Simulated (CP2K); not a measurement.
# MNDO run of CH8BNOSn (SMILES [BH2][SnH2][O]CN)

Aim: the vertical ionisation energy of CH8BNOSn at MNDO, from 2 runs. 

The calculation is run with CP2K 2026.2.

1 further run of the same task is left out (set aside as unsound or not needed).

### Step 1. The system as given

The species is CH8BNOSn (13 atoms), meant as a singlet with charge 0. SMILES: `[BH2][SnH2][O]CN`. Geometry: a rough force-field guess. This is one conformer, not always the lowest.

Bond lengths: B1–Sn2 2.165 Å, Sn2–O3 2.006 Å, O3–C4 1.446 Å, C4–N5 1.510 Å, B1–H6 1.195 Å, B1–H7 1.209 Å, Sn2–H8 1.779 Å, Sn2–H9 1.737 Å, C4–H10 1.049 Å, C4–H11 1.086 Å, N5–H12 1.063 Å, N5–H13 1.068 Å. Some angles: B1–Sn2–O3 109.4°, Sn2–O3–C4 109.1°, O3–C4–N5 104.0°, B1–Sn2–H8 110.5°, B1–Sn2–H9 108.2°, O3–Sn2–H8 110.0°, O3–Sn2–H9 110.9°, Sn2–B1–H6 122.4°, Sn2–B1–H7 120.3°, O3–C4–H10 108.8°.

### Step 2. A single-point energy at MNDO

File molecule.xyz:

```xyz
13

B     -1.834800    -1.166000     1.085200
Sn     0.287500    -1.295200     0.675200
O      0.653200    -0.601700    -1.171300
C      1.119800     0.764200    -1.079900
N     -0.146600     1.585700    -1.096100
H     -2.656600    -1.658300     0.371300
H     -2.240900    -0.462900     1.980900
H      1.212100    -0.358400     1.872600
H      0.767200    -2.958100     0.817600
H      1.653500     0.997400    -1.951900
H      1.676800     0.975600    -0.171400
H      0.180600     2.594600    -1.161800
H     -0.651600     1.548500    -0.155500
```

File qs.inp:

```
&GLOBAL
  PROJECT_NAME qs
  RUN_TYPE ENERGY
  PRINT_LEVEL MEDIUM
&END GLOBAL
&FORCE_EVAL
  METHOD QS
  &DFT
    ! Quickstep
    &QS
      METHOD MNDO
      EPS_DEFAULT 1.0E-10
      &SE
        &COULOMB
          CUTOFF [angstrom] 50
          RC_RANGE [angstrom] 0
        &END COULOMB
        &EXCHANGE
          CUTOFF [angstrom] 50
          RC_RANGE [angstrom] 0
        &END EXCHANGE
      &END SE
    &END QS
    &POISSON
      PERIODIC NONE
      POISSON_SOLVER ANALYTIC
    &END POISSON
    ! SCF settings
    &SCF
      SCF_GUESS ATOMIC
      EPS_SCF 1.0E-07
      MAX_SCF 150
      ADDED_MOS 4
      &DIAGONALIZATION
        ALGORITHM STANDARD
      &END DIAGONALIZATION
      &MIXING
        METHOD DIRECT_P_MIXING
        ALPHA 0.4
      &END MIXING
    &END SCF
    &PRINT
      &MOMENTS
        PERIODIC F
        REFERENCE COM
        MAX_MOMENT 1
      &END MOMENTS
      &MO ON
        ENERGIES T
        OCCUPATION_NUMBERS T
        NDIGITS 6
        &EACH
          QS_SCF 0
        &END EACH
        ADD_LAST NUMERIC
      &END MO
      &HIRSHFELD OFF
      &END HIRSHFELD
    &END PRINT
  &END DFT
  &SUBSYS
    ! vacuum box
    &CELL
      ABC 14.3 15.6 13.9
      PERIODIC NONE
    &END CELL
    &TOPOLOGY
      COORD_FILE_NAME molecule.xyz
      COORD_FILE_FORMAT XYZ
      &CENTER_COORDINATES
      &END CENTER_COORDINATES
    &END TOPOLOGY
  &END SUBSYS
&END FORCE_EVAL
```

On the command line:

```sh
OMP_NUM_THREADS=1 cp2k.psmp -i qs.inp > qs.out 2>&1
```

Log:

```text
CP2K| version string:                                       CP2K version 2026.2
[...]
 GLOBAL| Method name                                                        CP2K
[...]
 GLOBAL| Run type                                                         ENERGY
[...]
                             - Atoms:                                         13
[...]
                             - Spherical basis functions:                     28
[...]
 Number of electrons:                                                         30
[...]
     1 P_Mix/Diag. 0.40E+00    0.0     0.84678804       -26.3176335037 -2.63E+01
[...]
    19 DIIS/Diag.  0.47E-07    0.0     0.00000010       -34.2921061448 -1.21E-13
  *** SCF run converged in    19 steps ***
  Core-core repulsion energy [eV]:                           2098.21714134886497
  Core Hamiltonian energy [eV]:                             -1453.96207175618883
  Two-electron integral energy [eV]:                        -3154.78146629862022
  Electronic energy [eV]:                                   -3031.35280490549894
  Total energy [eV]:                                         -933.13566355663374
  Atomic reference energy [eV]:                               934.80917765457968
  Heat of formation [kcal/mol]:                                38.59215496068948
[...]
 SE_DIPOLE| Moment [Debye]         -0.94500037      -0.74714916      -2.65025704
 SE_DIPOLE| Derivative [a.u.]       0.00000000       0.00000000       0.00000000
 ENERGY| Total FORCE_EVAL ( QS ) energy [hartree]            -34.292106144826022
[...]
```

Wall time 0.5 s (1 thread of Arm Neoverse N1, shared host); peak memory 0.14 GiB.

### Step 3. The doublet cation, same level

molecule.xyz is that of step 2.

File run.inp:

```
&GLOBAL
    PROJECT run
    RUN_TYPE ENERGY
    PRINT_LEVEL MEDIUM
&END GLOBAL
&FORCE_EVAL
    METHOD QUICKSTEP
    &DFT
        CHARGE 1
        MULTIPLICITY 2
        SPIN_POLARIZED T
        &QS
            METHOD MNDO
            EPS_DEFAULT 1.0E-10
            &SE
                &COULOMB
                    CUTOFF [angstrom] 50
                    RC_RANGE [angstrom] 0
                &END COULOMB
                &EXCHANGE
                    CUTOFF [angstrom] 50
                    RC_RANGE [angstrom] 0
                &END EXCHANGE
            &END SE
        &END QS
        &POISSON
            PERIODIC NONE
            POISSON_SOLVER ANALYTIC
        &END POISSON
        &SCF
            SCF_GUESS ATOMIC
            EPS_SCF 1.0E-07
            MAX_SCF 100
            ADDED_MOS 2
            &DIAGONALIZATION
                ALGORITHM STANDARD
            &END DIAGONALIZATION
            &MIXING
                METHOD DIRECT_P_MIXING
                ALPHA 0.4
            &END MIXING
        &END SCF
        &PRINT
            &MOMENTS
                PERIODIC F
                REFERENCE COM
                MAX_MOMENT 1
            &END MOMENTS
            &MO ON
                ENERGIES T
                OCCUPATION_NUMBERS T
                NDIGITS 6
                &EACH
                    QS_SCF 0
                &END EACH
                ADD_LAST NUMERIC
            &END MO
            &HIRSHFELD OFF
            &END HIRSHFELD
        &END PRINT
    &END DFT
    &SUBSYS
        &CELL
            ABC 14.3 15.6 13.9
            PERIODIC NONE
        &END CELL
        &TOPOLOGY
            COORD_FILE_NAME molecule.xyz
            COORD_FILE_FORMAT XYZ
            &CENTER_COORDINATES
            &END CENTER_COORDINATES
        &END TOPOLOGY
    &END SUBSYS
&END FORCE_EVAL
```

On the command line:

```sh
OMP_NUM_THREADS=1 cp2k.psmp -i run.inp -o run.out
```

Log:

```text
CP2K| version string:                                       CP2K version 2026.2
[...]
 GLOBAL| Method name                                                        CP2K
[...]
 GLOBAL| Run type                                                         ENERGY
[...]
                             - Atoms:                                         13
[...]
                             - Spherical basis functions:                     28
[...]
 Number of electrons:                                                         15
[...]
     1 P_Mix/Diag. 0.40E+00    0.0     0.41470117       -25.9076772876 -2.59E+01
[...]
    92 DIIS/Diag.  0.99E-07    0.0     0.00000010       -33.9356045016 -9.24E-14
  *** SCF run converged in    92 steps ***
  Core-core repulsion energy [eV]:                           2098.21714134886497
  Core Hamiltonian energy [eV]:                             -1414.40379545141172
  Two-electron integral energy [eV]:                        -3214.49621279211624
  Electronic energy [eV]:                                   -3021.65190184746962
  Total energy [eV]:                                         -923.43476049860487
  Atomic reference energy [eV]:                               934.80917765457968
  Heat of formation [kcal/mol]:                               262.30031166733676
[...]
 SE_DIPOLE| Moment [Debye]         -1.26594043      -2.81366801      -0.01807312
 SE_DIPOLE| Derivative [a.u.]       0.00000000       0.00000000       0.00000000
 ENERGY| Total FORCE_EVAL ( QS ) energy [hartree]            -33.935604501647312
[...]
```

Run time: 0.83 s. Hardware: 1 thread of Arm Neoverse N1, shared host; peak memory 0.14 GiB.

### Step 4. Outcome

Level: MNDO.

| quantity | value |
| --- | --- |
| singlet CH8BNOSn: total energy | -34.29211 Eh |
| singlet CH8BNOSn: dipole moment | 2.91 D |
| singlet CH8BNOSn: HOMO energy | -10.56 eV |
| singlet CH8BNOSn: LUMO energy | -1.33 eV |
| singlet CH8BNOSn: HOMO–LUMO gap | 9.23 eV |
| singlet CH8BNOSn: heat of formation | 38.6 kcal/mol |
| doublet cation: total energy | -33.93560 Eh |
| doublet cation: HOMO energy (highest over α and β) | -15.74 eV |
| doublet cation: LUMO energy (lowest over α and β) | -8.38 eV |
| doublet cation: heat of formation | 262.3 kcal/mol |
| vertical ionisation energy (to the doublet cation) | 9.701 eV |

**Reading.** Removing an electron at fixed nuclei costs 9.70 eV (936 kJ/mol).
